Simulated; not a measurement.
# C2H9AlSi: single point in a Gaussian basis from a Python script

Wanted for C2H9AlSi: a single point in a Gaussian basis. SMILES: C[CH2][AlH][SiH3].

Computed with an electronic-structure code, driven from Python. Level of theory: Hartree-Fock/6-31G*.

### Step 1. Starting point

Bond lengths: C1–C2 1.482 Å, C2–Al3 1.980 Å, Al3–Si4 2.314 Å, C1–H5 1.104 Å, C1–H6 1.186 Å, C1–H7 1.092 Å, C2–H8 1.143 Å, C2–H9 1.123 Å, Al3–H10 1.643 Å, Si4–H11 1.542 Å, Si4–H12 1.484 Å, Si4–H13 1.410 Å. Angles (14 of 21 angles, heavy atoms first): C1–C2–Al3 108.8°, C2–Al3–Si4 122.6°, C1–C2–H8 109.6°, C1–C2–H9 112.8°, Al3–C2–H8 108.3°, Al3–C2–H9 108.9°, C2–C1–H5 114.9°, C2–C1–H6 108.5°, C2–C1–H7 112.8°, C2–Al3–H10 119.3°, Si4–Al3–H10 118.2°, Al3–Si4–H11 106.8°, Al3–Si4–H12 110.1°, Al3–Si4–H13 113.3°.

No structure file is read: the coordinates are typed or built in the script.

### Step 2. The code

Contents of c2h9alsi_energy.py:

```python
import warnings

import dft


def main() -> None:
    warnings.simplefilter("ignore", dft.DeckWarning)

    molecule = (
        dft.Crystal.molecule()
        .atom("C", (-0.6436, 1.6347, -0.5171))
        .atom("C", (-0.2347, 1.1772, 0.8322))
        .atom("Al", (0.9721, -0.3806, 0.6399))
        .atom("Si", (0.3342, -2.324, -0.4428))
        .atom("H", (0.1814, 1.9989, -1.1532))
        .atom("H", (-1.3752, 2.5604, -0.396))
        .atom("H", (-1.2111, 0.8793, -1.0656))
        .atom("H", (0.3385, 2.0112, 1.3632))
        .atom("H", (-1.1077, 0.8839, 1.4745))
        .atom("H", (2.4929, -0.2989, 1.2557))
        .atom("H", (-1.1397, -2.1403, -0.8581))
        .atom("H", (0.3487, -3.4655, 0.5053))
        .atom("H", (1.0646, -2.5708, -1.6232))
    )

    job = molecule.calculation().basis(gaussian="6-31G*").functional("hf")
    trace = []
    result = job.session().plan().execute(on_event=trace.append)
    r = result.report
    for event in trace:
        if event["event"] == "mean_field_evaluation" and event["data"]["evaluation"] <= 25:
            print("pass {evaluation:3d}  E = {energy_ev:.6f} eV  gradient {gradient_ev:.1e}".format(**event["data"]))

    print(f"E = {r['free_energy_ev']:.6f} eV = {r['free_energy_ev'] / 27.211386246:.7f} Ha")
    print("converged:", r["converged"], " doubts:", r["published_state_doubts"] or "none")

    field = r["mean_field"]
    print("<S^2> =", round(abs(field["state"]["spin_squared"]), 4), " all-electron relativity setting:", field["relativity"])
    print("passes:", field["passes"])
    if "symmetry" in field:
        print("occupied orbitals by irrep:", field["symmetry"]["occupied"])


if __name__ == "__main__":
    main()
```

### Step 3. Running it

Launch:

```bash
$ python c2h9alsi_energy.py
```

What it wrote:

```text
pass   1  E = -16644.289497 eV  gradient 2.6e+01
pass   2  E = -16644.344843 eV  gradient 2.6e+01
pass   3  E = -16646.231919 eV  gradient 1.0e+01
pass   4  E = -16646.532694 eV  gradient 3.1e+00
pass   5  E = -16646.571731 eV  gradient 2.9e-01
pass   6  E = -16646.571587 eV  gradient 2.9e-01
pass   7  E = -16646.571804 eV  gradient 2.9e-01
pass   8  E = -16646.572523 eV  gradient 5.3e-04
pass   9  E = -16646.572523 eV  gradient 9.6e-04
pass  10  E = -16646.572523 eV  gradient 1.0e-05
pass  11  E = -16646.572523 eV  gradient 1.2e-05
E = -16646.572523 eV = -611.7502568 Ha
converged: True  doubts: none
<S^2> = 0.0  all-electron relativity setting: none
passes: {'evaluations': 10, 'products': 21}
occupied orbitals by irrep: [{'A': 24}, {'A': 24}]
```

Run time: 1.5 s. Hardware: 1 thread of Arm Neoverse V1, shared host; peak memory 0.2 GiB.

### Step 4. What the engine kept of the run

The report of the run holds:

```csv
item,value
SCF cycles in all,11
orbitals,86
total energy (eV),-16646.57252
```

### Step 5. The same input on the command line

Run from a file, the same calculation prints its log.

Contents of input.yaml:

```yaml
crystal:
  periodic: [false, false, false]
  atoms:
    - { symbol: C, position_ang: [-0.6436, 1.6347, -0.5171] }
    - { symbol: C, position_ang: [-0.2347, 1.1772, 0.8322] }
    - { symbol: Al, position_ang: [0.9721, -0.3806, 0.6399] }
    - { symbol: Si, position_ang: [0.3342, -2.324, -0.4428] }
    - { symbol: H, position_ang: [0.1814, 1.9989, -1.1532] }
    - { symbol: H, position_ang: [-1.3752, 2.5604, -0.396] }
    - { symbol: H, position_ang: [-1.2111, 0.8793, -1.0656] }
    - { symbol: H, position_ang: [0.3385, 2.0112, 1.3632] }
    - { symbol: H, position_ang: [-1.1077, 0.8839, 1.4745] }
    - { symbol: H, position_ang: [2.4929, -0.2989, 1.2557] }
    - { symbol: H, position_ang: [-1.1397, -2.1403, -0.8581] }
    - { symbol: H, position_ang: [0.3487, -3.4655, 0.5053] }
    - { symbol: H, position_ang: [1.0646, -2.5708, -1.6232] }
basis:
  gaussian: { orbitals: "6-31G*" }
hamiltonian:
  xc: hf
```

Launch:

```bash
$ dft run input.yaml --threads 1 --pin off --max-ram 4096MiB --backend cpu --events-out ev --progress --plain --runs-dir out
```

What it wrote:

```text
Warning: RAYON_NUM_THREADS=1 ignored (pool sized by the plan → 1); use --threads N
Engine: dft, aarch64-unknown-linux-gnu
Functional definition: HF
  exchange = exact_x
  correlation = 0
906 factors; integrals over basis functions are off by at most 8.1e-4 eV
mean field evaluation 1: about -16644.2895 eV, gradient 2.6e1 eV
mean field evaluation 2: about -16644.3448 eV, gradient 2.6e1 eV
mean field evaluation 4: about -16646.5327 eV, gradient 3.1e0 eV
mean field evaluation 8: about -16646.5725 eV, gradient 5.3e-4 eV
mean field -16646.57252333 eV, -611.7502567802 hartree, gradient 1.2e-5 eV, S^2 0.000000; 0 other end points of the search recorded, 0 dependent functions left out
reference -16646.57252333 eV, -611.7502567802 hartree; 24, 24 occupied and 62, 62 virtual orbitals, 906 factors
Total energy: -16646.57252333 eV, -611.7502567802 hartree
```

Wall time 1 s (1 thread of Arm Neoverse V1, shared host); peak memory 0.14 GiB.

Script and command line differ by 0.000 meV in the energy.

### Step 6. Summary of results

| quantity | value |
| --- | --- |
| total energy | -16646.5725 eV |

In words: The run converged in 11 cycles with 86 orbitals. The geometry is a force-field or estimated start, not a minimum of this method, and the basis set is short of its limit. 
